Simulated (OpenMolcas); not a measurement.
# Pm³⁺ among point charges: CASSCF levels and susceptibility

How does a field of 8 point charges split the states of Pm³⁺, and what χT follows?

The numbers are computed with OpenMolcas 26.06 (state-averaged CASSCF, spin-orbit coupling by RASSI with atomic mean-field integrals), except any that are marked as measured or tabulated.

## Step 1: What is computed

- Species: Pm³⁺ (promethium, Z = 61, 58 electrons)
- Basis: ANO-RCC-VTZP [8s7p5d3f2g1h], 104 functions
- Scalar Hamiltonian: DKH2, point nucleus
- Inactive shells: 1s 2s 2p 3s 3p 3d 4s 4p 4d 5s 5p
- Active space: 4 electrons in 7 orbitals (4f)
- Some configurations of this space: 4f4
- Orbitals: optimised for the highest spin of each parity, averaged over all roots

Outer shells as boxes (Hund's rule):

4f4
```
4f [↑ ][↑ ][↑ ][↑ ][  ][  ][  ]
```

The ion sits among 8 point charges of -0.5 e arranged as a cube (Oh), 3.1 Å from the ion.

Each step is its own input file, run in one work folder so that later steps find the files of earlier ones. Labels, J, g values, rates, χT and fits are worked out afterwards by a script from the matrices that RASSI stores. The input lists half of the charges; inversion (Group=XYZ) makes the rest.

## Step 2: GATEWAY and SEWARD: basis and integrals

File a.inp:

```
&GATEWAY
Coord
1

Pm 0.0 0.0 0.0
Basis=ANO-RCC-VTZP
Group=XYZ
NoMove
AngMom=0.0 0.0 0.0
AMFI
XField
4 Angstrom 0
1.789786 1.789786 1.789786 -0.500000
1.789786 1.789786 -1.789786 -0.500000
1.789786 -1.789786 1.789786 -0.500000
1.789786 -1.789786 -1.789786 -0.500000
&SEWARD
```

On the command line:

```console
> OMP_NUM_THREADS=1 MOLCAS_MEM=2252 MOLCAS_PROJECT=a pymolcas a.inp > a.log
```

What it wrote:

```text
Basis set label: PM.ANO-RCC...8S7P5D3F2G1H.

      Electronic valence basis set:
      ------------------
      Associated Effective Charge  61.000000 au
      Associated Actual Charge     61.000000 au
      Nuclear Model: Point charge

      Shell  nPrim  nBasis  Cartesian Spherical Contaminant
         s      25       8        X
         p      22       7        X
         d      15       5                 X
         f      11       3                 X
         g       4       2                 X
         h       2       1                 X
                  Relativistic Douglas-Kroll-Hess integrals:
                    - DKH order of Hamiltonian: 2
                    - DKH order of Properties : 0
                  Atomic mean-field integrals
```

## Step 3: CASSCF: quintets of even parity, 35 roots

File a.inp:

```
&RASSCF
FileOrb=start.orb
Symmetry=1
Spin=5
nActEl=4 0 0
Inactive=15 12
Ras2=0 7
CIRoot=35 35 1
SDav=35
CIMx=300
Iter=120 100
PrWF=0.3
OrbListing=Nothing
MaxOrb=0
>>> COPY $Project.JobIph JOB001
```

start.orb holds the contracted functions of the basis, ordered by shell, or the orbitals of the step before.

What it wrote, shortened:

```text
[...]
      Number of active orbitals                  7
[...]
      Spin quantum number                      2.0
[...]
      Active orbitals                            0   7
[...]
      Number of CSFs                            35
      Number of root(s) required                35
[...]
      Convergence after 10 iterations
[...]
      Natural orbitals and occupation numbers for root  1
      sym 2:   0.881722   0.271980   0.764312   0.709007   0.288121   0.565753   0.519106
      Natural orbitals and occupation numbers for root  2
      sym 2:   0.307593   0.271980   0.531721   0.528774   0.898235   0.681813   0.779885
      Natural orbitals and occupation numbers for root  3
      sym 2:   0.149651   0.350448   0.912998   0.400625   0.870453   0.626225   0.689600
::    RASSCF root number  1 Total energy: -10012.94873467
::    RASSCF root number  2 Total energy: -10012.94873467
::    RASSCF root number  3 Total energy: -10012.94872688
[...]
::    RASSCF root number 27 Total energy: -10012.84018203
::    RASSCF root number 28 Total energy: -10012.84018203
::    RASSCF root number 29 Total energy: -10012.84018203
::    RASSCF root number 30 Total energy: -10012.84014286
```

## Step 4: CASSCF: triplets of even parity, 162 roots

File a.inp:

```
&RASSCF
FileOrb=start.orb
Symmetry=1
Spin=3
nActEl=4 0 0
Inactive=15 12
Ras2=0 7
CIRoot=162 162 1
SDav=210
CIMx=300
Iter=120 100
PrWF=0.3
OrbListing=Nothing
MaxOrb=0
CIOnly
>>> COPY $Project.JobIph JOB002
```

What it wrote, shortened:

```text
[...]
      Number of active orbitals                  7
[...]
      Spin quantum number                      1.0
[...]
      Active orbitals                            0   7
[...]
      Number of CSFs                           210
      Number of root(s) required               162
[...]
      Natural orbitals and occupation numbers for root  1
      sym 2:   0.589619   0.557659   0.559520   0.561898   0.596434   0.572620   0.562250
      Natural orbitals and occupation numbers for root  2
      sym 2:   0.591196   0.561605   0.561855   0.595942   0.557450   0.572479   0.559472
      Natural orbitals and occupation numbers for root  3
      sym 2:   0.596286   0.562028   0.590284   0.572590   0.557525   0.561846   0.559442
::    RASSCF root number  1 Total energy: -10012.86635631
::    RASSCF root number  2 Total energy: -10012.86635631
::    RASSCF root number  3 Total energy: -10012.86635631
[...]
::    RASSCF root number 27 Total energy: -10012.83479046
::    RASSCF root number 28 Total energy: -10012.83475009
::    RASSCF root number 29 Total energy: -10012.83475009
::    RASSCF root number 30 Total energy: -10012.83475009
```

CIOnly: the orbitals of an earlier block are kept, and only the CI is solved.

## Step 5: CASSCF: singlets of even parity, 162 roots

File a.inp:

```
&RASSCF
FileOrb=start.orb
Symmetry=1
Spin=1
nActEl=4 0 0
Inactive=15 12
Ras2=0 7
CIRoot=162 162 1
SDav=196
CIMx=300
Iter=120 100
PrWF=0.3
OrbListing=Nothing
MaxOrb=0
CIOnly
>>> COPY $Project.JobIph JOB003
```

What it wrote, shortened:

```text
[...]
      Number of active orbitals                  7
[...]
      Spin quantum number                      0.0
[...]
      Active orbitals                            0   7
[...]
      Number of CSFs                           196
      Number of root(s) required               162
[...]
      Natural orbitals and occupation numbers for root  1
      sym 2:   0.276424   0.295850   0.715162   0.855215   0.445361   0.782333   0.629656
      Natural orbitals and occupation numbers for root  2
      sym 2:   0.624616   0.295850   0.853232   0.713162   0.786323   0.271401   0.455416
      Natural orbitals and occupation numbers for root  3
      sym 2:   0.295691   0.585145   0.820203   0.828010   0.206535   0.563879   0.700536
::    RASSCF root number  1 Total energy: -10012.81604321
::    RASSCF root number  2 Total energy: -10012.81604321
::    RASSCF root number  3 Total energy: -10012.81604161
[...]
::    RASSCF root number 27 Total energy: -10012.78949423
::    RASSCF root number 28 Total energy: -10012.78949423
::    RASSCF root number 29 Total energy: -10012.78930741
::    RASSCF root number 30 Total energy: -10012.78930741
```

CIOnly: the orbitals of an earlier block are kept, and only the CI is solved.

## Step 6: RASSI: spin-orbit coupling between the states

File a.inp:

```
&RASSI
NrOfJobIphs=3 33 106 31
1 2 3 4 5 6 7 8 9 10 11 12 13 14 15 16 17 18 19 20 21 22 23 24 25 26 27
28 29 30 31 32 33
1 2 3 4 5 6 7 8 9 10 11 12 13 14 15 16 17 18 19 20 21 22 23 24 25 26 27
28 29 30 31 32 33 34 35 36 37 38 39 40 41 42 43 44 45 46 47 48 49 50 51
52 53 54 55 56 57 58 59 60 61 62 63 64 65 66 67 68 69 70 71 72 73 74 75
76 77 78 79 80 81 82 83 84 85 86 87 88 89 90 91 92 93 94 95 96 97 98 99
100 101 102 103 104 105 106
1 2 3 4 5 6 7 8 9 10 11 12 13 14 15 16 17 18 19 20 21 22 23 24 25 26 27
28 29 30 31
IphNames
JOB001
JOB002
JOB003
EJob
SpinOrbit
DIPRint=1.0
SOCoupling=1000.0
Subsets=2
Property=9
'ANGMOM' 1 'ANGMOM' 2 'ANGMOM' 3 'MLTPL  1' 1 'MLTPL  1' 2 'MLTPL  1' 3
'AMFI' 1 'AMFI' 2 'AMFI' 3
SOProperty=3
'ANGMOM' 1 'ANGMOM' 2 'ANGMOM' 3
```

On the command line:

```console
> OMP_NUM_THREADS=1 MOLCAS_MEM=2252 MOLCAS_PROJECT=a pymolcas a.inp > a.log
```

What it wrote, shortened:

```text
SPIN-FREE ENERGIES:
  (Shifted by EMIN (a.u.) =     -10012.9487346724)
 SF State       Relative EMIN(au)   Rel lowest level(eV)    D:o, cm**(-1)      L_eff
     1             0.0000000000        0.0000000000              0.0000         6.0
     2             0.0000000000        0.0000000000              0.0000         6.0
     3             0.0000077881        0.0002119249              1.7093         6.0
     4             0.0000077881        0.0002119249              1.7093         6.0
     5             0.0000077881        0.0002119249              1.7093         6.0
     6             0.0000736232        0.0020033891             16.1584         6.0
     7             0.0000992949        0.0027019506             21.7927         6.0
     8             0.0000992949        0.0027019506             21.7927         6.0
     9             0.0000992949        0.0027019506             21.7927         6.0
    10             0.0001180937        0.0032134932             25.9186         6.0
[...]
Eigenvalues of complex Hamiltonian:
   -----------------------------------
  (Shifted by EMIN (a.u.) =     -10012.9487346724)
 SO State       Relative EMIN(au)   Rel lowest level(eV)    D:o, cm**(-1)     J-value
     1            -0.0198036556        0.0000000000              0.0000         3.2
     2            -0.0197635014        0.0010926514              8.8128         3.5
     3            -0.0197635014        0.0010926513              8.8128         2.6
     4            -0.0197635014        0.0010926513              8.8128         3.4
     5            -0.0197346162        0.0018786583             15.1524         3.1
     6            -0.0197346162        0.0018786584             15.1524         3.2
     7            -0.0196997944        0.0028262075             22.7949         3.5
     8            -0.0196997944        0.0028262075             22.7949         3.0
     9            -0.0196997944        0.0028262075             22.7949         3.0
    10            -0.0125913319        0.1962573248           1582.9221         4.7
    11            -0.0125913319        0.1962573247           1582.9221         3.7
[...]
```

These steps: 85 s of run time, 1 thread of Intel Xeon Platinum 8488C (Sapphire Rapids), shared host.

Spin-free states, with their symmetry labels:

| state | degeneracy | E (cm-1) | free-ion L (%) |
| --- | --- | --- | --- |
| 5E | 2 | 0 | I (100) |
| 5T2 | 3 | 2 | I (100) |
| 5A2 | 1 | 16 | I (100) |
| 5T2 | 3 | 22 | I (100) |
| 5T1 | 3 | 26 | I (100) |
| 5A1 | 1 | 30 | I (100) |
| 5T1 | 3 | 15147 | F (100) |
| 5A1 | 1 | 15158 | S (100) |
| 5T2 | 3 | 15160 | F (100) |
| 5A2 | 1 | 15184 | F (100) |
| 3T1 | 3 | 18080 | K (100) |
| 3E | 2 | 18081 | K (100) |
| 3T2 | 3 | 18082 | K (100) |
| 3A2 | 1 | 18083 | K (100) |
| 3T2 | 3 | 18086 | K (100) |
| 3T1 | 3 | 18086 | K (100) |
| 3T1 | 3 | 23100 | H (100) |
| 3T2 | 3 | 23111 | H (100) |
| 3E | 2 | 23132 | H (100) |
| 3T1 | 3 | 23137 | H (100) |
| 5T2 | 3 | 23785 | G (100) |
| 5E | 2 | 23818 | G (100) |
| 5T1 | 3 | 23825 | G (100) |
| 5A1 | 1 | 23833 | G (100) |

With spin-orbit coupling:

```
E (cm-1)  Degeneracy  Label  2S+1     J  abs mJ (%)
     0.0           1     A1     5  4.00      0 (58)
     8.8           3     T1     5  4.00      1 (58)
    15.2           2      E     5  4.00      2 (50)
    22.8           3     T2     5  4.00      3 (58)
    1583           3     T1     5  5.00      5 (35)
    1584           3     T2     5  5.00      2 (33)
    1591           2      E     5  5.00      2 (50)
    1591           3     T1     5  5.00      3 (56)
    3331           2      E     5  6.00      0 (44)
    3331           3     T2     5  6.00      1 (52)
    3332           1     A2     5  6.00      2 (69)
    3338           3     T2     5  6.00      5 (43)
    3339           3     T1     5  6.00      4 (33)
    3340           1     A1     5  6.00      4 (87)
    5199           3     T1     5  7.00      7 (34)
    5200           3     T2     5  7.00      7 (32)
    5206           1     A2     5  7.00      2 (54)
    5209           3     T2     5  7.00      3 (51)
    5210           2      E     5  7.00      4 (50)
    5212           3     T1     5  7.00      5 (54)
    7149           1     A1     5  8.00      0 (52)
    7151           3     T1     5  8.00      1 (51)
    7152           2      E     5  8.00      2 (44)
    7158           3     T2     5  8.00      7 (36)
```

The table of states holds 24 of 68 computed; the rest, higher up, is left out.

Powder χT (cm³ K/mol): 0.28 at 2 K, 0.62 at 5 K, 0.81 at 10 K, 0.89 at 20 K, 0.92 at 50 K, 0.94 at 100 K, 0.96 at 150 K, 0.97 at 200 K, 0.99 at 250 K, 1.00 at 300 K.

Stevens parameters of the J = 4 multiplet, 23 cm⁻¹ wide (cm⁻¹): B40 = -6.248e-03, B44 = -3.124e-02, B60 = 3.395e-05, B64 = -7.129e-04.

## Step 7: Results

| quantity | value |
| --- | --- |
| method | CASSCF |
| spin-free ground state | 5E, 2-fold in its orbital part |
| first state of the same spin within the active space | 5T2 at 1.71 cm⁻¹ |
| lowest level | 1-fold A1 |
| next level | 8.8 cm⁻¹ |
| χT at 300 K | 1.00 cm³ K/mol |
| effective moment at 300 K | 2.83 μB |

In words: The spin-free ground state (5E) comes to 100 % from free-ion I terms and keeps the highest spin of the shell. The triplets, singlets rest on orbitals optimised for another spin in at least one step, which raises them against the optimised states. Not all states of the active space went into the spin-orbit step. High states of lower spin are left out of the spin-orbit mixing, and CASSCF puts spin-flip levels too high. Point charges carry no covalency, so the field is a model and not that of real ligands.
